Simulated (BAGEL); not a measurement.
# One shape, several levels: B2Cl4 (SMILES ClB(Cl)B(Cl)Cl)

Wanted: a comparison of 4 runs (B3LYP/6-31G*, B3LYP/cc-pVDZ, PBE0/cc-pVDZ, RI-MP2/cc-pVDZ) of B2Cl4. 

The calculation is run with BAGEL 1.2.2.

**1. Starting point**

The species is B2Cl4 (6 atoms), meant as a singlet with charge 0. As SMILES, `ClB(Cl)B(Cl)Cl`. The coordinates come from a PBE0-D4/def2-TZVP relaxation.

Bond lengths: Cl1–B2 1.741 Å, B2–Cl3 1.741 Å, B2–B4 1.684 Å, B4–Cl5 1.741 Å, B4–Cl6 1.741 Å. Angles: Cl1–B2–Cl3 119.8°, Cl1–B2–B4 120.1°, Cl3–B2–B4 120.1°, B2–B4–Cl5 120.1°, B2–B4–Cl6 120.1°, Cl5–B4–Cl6 119.8°.

**2. A single-point energy at B3LYP/6-31G(d) (density fitting with cc-pvqz-jkfit, spherical functions) (run 1)**

Input file job.json:

```json
{ "bagel" : [

{
  "title" : "molecule",
  "basis" : "6-31gs.json",
  "df_basis" : "cc-pvqz-jkfit",
  "angstrom" : true,
  "geometry" : [
    { "atom" : "Cl", "xyz" : [      -1.123640,      -1.972940,      -0.236680 ] },
    { "atom" : "B", "xyz" : [      -0.193100,      -0.677670,       0.461210 ] },
    { "atom" : "Cl", "xyz" : [       0.337080,      -0.788660,       2.115680 ] },
    { "atom" : "B", "xyz" : [       0.193010,       0.677780,      -0.461090 ] },
    { "atom" : "Cl", "xyz" : [       1.665160,       0.711950,      -1.389680 ] },
    { "atom" : "Cl", "xyz" : [      -0.878510,       2.049540,      -0.489430 ] }
  ]
},

{
  "title" : "ks",
  "xc_func" : "b3lyp"
},

{
  "title" : "print",
  "file" : "orbitals.molden",
  "orbitals" : true
}

]}
```

The basis set 6-31G* is read from a file made from the Basis Set Exchange's data (not shown).

Run with:

```
BAGEL_NUM_THREADS=1 BAGEL job.json > job.out
```

Log:

```text
* using 1 threads per process

  ===============================================================
  ===============================================================

  *** Geometry ***

[... 19 lines left out ...]
    * Removing 12540 points whose weight is below 1.00e-10
[... 2 lines left out ...]
  === Nuclear Repulsion ===
   424.8494089135

       - DIIS with orbital gradients will be used.

  === KS iteration (b3lyp / 6-31gs.json) ===
      0      -1869.55123125          0.11205396           0.65
      1      -1880.59078037          0.07744353           0.63
      2      -1875.35476540          0.10125041           0.66
[... 14 lines of this table left out ...]
     17      -1890.63116027          0.00000000           0.64
    * SCF iteration converged.

    * Permanent dipole moment:
           (    0.000036,    -0.000058,    -0.000055) a.u.

    * METHOD: KS                                  11.81

    * METHOD: PRINT                                0.03

  ===============================================================
```

Run time: 13 s. Hardware: 1 thread of Arm Neoverse V1, shared host; peak memory 0.46 GiB.

**3. A single-point energy at B3LYP/cc-pVDZ (density fitting with cc-pvqz-jkfit) (run 2)**

Input file input.json:

```json
{ "bagel" : [

{
  "title" : "molecule",
  "basis" : "cc-pvdz.json",
  "df_basis" : "cc-pvqz-jkfit",
  "angstrom" : true,
  "geometry" : [
    { "atom" : "Cl", "xyz" : [   -1.123640,   -1.972940,   -0.236680 ] },
    { "atom" : "B", "xyz" : [   -0.193100,   -0.677670,    0.461210 ] },
    { "atom" : "Cl", "xyz" : [    0.337080,   -0.788660,    2.115680 ] },
    { "atom" : "B", "xyz" : [    0.193010,    0.677780,   -0.461090 ] },
    { "atom" : "Cl", "xyz" : [    1.665160,    0.711950,   -1.389680 ] },
    { "atom" : "Cl", "xyz" : [   -0.878510,    2.049540,   -0.489430 ] }
  ]
},
{
  "title" : "ks",
  "xc_func" : "b3lyp",
  "charge" : 0
},
{
  "title" : "print",
  "file" : "orbitals.molden",
  "orbitals" : true
}

]}
```

The basis set cc-pVDZ is read from a file made from the Basis Set Exchange's data (not shown).

Run with:

```
BAGEL_NUM_THREADS=1 BAGEL input.json > input.out
```

Log:

```text
* using 1 threads per process

  ===============================================================
  ===============================================================

  *** Geometry ***

[... 19 lines left out ...]
    * Removing 12540 points whose weight is below 1.00e-10
[... 2 lines left out ...]
  === Nuclear Repulsion ===
   424.8494089135

       - DIIS with orbital gradients will be used.

  === KS iteration (b3lyp / cc-pvdz.json) ===
      0      -1869.54923698          0.07066975           0.65
      1      -1877.82158600          0.08611153           0.62
      2      -1882.24848016          0.06117017           0.64
[... 13 lines of this table left out ...]
     16      -1890.73520081          0.00000001           0.63
    * SCF iteration converged.

    * Permanent dipole moment:
           (    0.000035,    -0.000035,    -0.000049) a.u.

    * METHOD: KS                                  11.38

    * METHOD: PRINT                                0.03

  ===============================================================
```

Run time: 12 s. Hardware: 1 thread of Arm Neoverse V1, shared host; peak memory 0.46 GiB.

Run 3 isn't shown in full; the table further down has it.

**4. The energy at RI-MP2/cc-pVDZ (density fitting with cc-pvqz-jkfit) (run 4)**

Input file input.json:

```json
{ "bagel": [

{
  "title": "molecule",
  "basis": "cc-pvdz.json",
  "df_basis": "cc-pvqz-jkfit",
  "angstrom": "true",
  "geometry": [
    { "atom": "Cl", "xyz": [      -1.123640,      -1.972940,      -0.236680 ] },
    { "atom": "B", "xyz": [      -0.193100,      -0.677670,       0.461210 ] },
    { "atom": "Cl", "xyz": [       0.337080,      -0.788660,       2.115680 ] },
    { "atom": "B", "xyz": [       0.193010,       0.677780,      -0.461090 ] },
    { "atom": "Cl", "xyz": [       1.665160,       0.711950,      -1.389680 ] },
    { "atom": "Cl", "xyz": [      -0.878510,       2.049540,      -0.489430 ] }
  ]
},

{
  "title": "hf"
},

{
  "title": "mp2",
  "ncore": 22
}

]}
```

The basis set cc-pVDZ is read from a file made from the Basis Set Exchange's data (not shown).

Run with:

```
BAGEL_NUM_THREADS=1 BAGEL input.json > input.out
```

Log:

```text
* using 1 threads per process

  ===============================================================
  ===============================================================

  *** Geometry ***

[... 30 lines left out ...]
    * SCF iteration converged.
[... 1 line left out ...]
    * Permanent dipole moment:
[... 2 lines left out ...]
    * METHOD: HF                                   3.96

  *** RHF ***

  === Nuclear Repulsion ===
   424.8494089135

      * DIIS with orbital gradients will be used.

  === RHF iteration (cc-pvdz.json) ===
      0      -1887.55233864          0.00000000           0.28
    * SCF iteration converged.

    * Permanent dipole moment:
           (    0.000066,    -0.000088,    -0.000089) a.u.

  === DF-MP2 calculation ===

    * freezing 22 orbitals
    * 3-index integral transformation done
    * assembly done

      MP2 correlation energy:   -0.6921079048      0.11

      MP2 total energy:       -1888.2444465484

    * METHOD: MP2                                  0.70

  ===============================================================
```

Run time: 5.7 s. Hardware: 1 thread of Arm Neoverse V1, shared host; peak memory 0.24 GiB.

**5. Overview of the runs**

| run | level | frozen core orbitals | energy (Eh) | dipole moment (D) | HOMO energy (eV) | LUMO energy (eV) | wall time |
| --- | --- | --- | --- | --- | --- | --- | --- |
| 1 | B3LYP/6-31G* (density fitting with cc-pvqz-jkfit, spherical functions) | – | -1890.631160 | 0.00 | -8.22 | -2.06 | 13 s |
| 2 | B3LYP/cc-pVDZ (density fitting with cc-pvqz-jkfit) | – | -1890.735201 | 0.00 | -8.12 | -1.93 | 12 s |
| 3 | PBE0/cc-pVDZ (density fitting with cc-pvqz-jkfit) | – | -1890.011213 | 0.00 | -8.41 | -1.85 | 11 s |
| 4 | RI-MP2/cc-pVDZ (density fitting with cc-pvqz-jkfit) | 22 | -1888.244447 | – | – | – | 5.7 s |

**6. What came out**

```
                                           quantity           value
                                run 4: total energy  -1888.24445 Eh
run 4: correlation energy (22 core orbitals frozen)      -692.1 mEh
```

In words: Over runs 1, 2, 3 the HOMO–LUMO gap runs from 6.17 eV (B3LYP/6-31G*) to 6.56 eV (PBE0/cc-pVDZ). The two ends differ in method and basis. Totals of different functionals can't be ranked against each other. All runs together took 42 s, the longest 13 s.
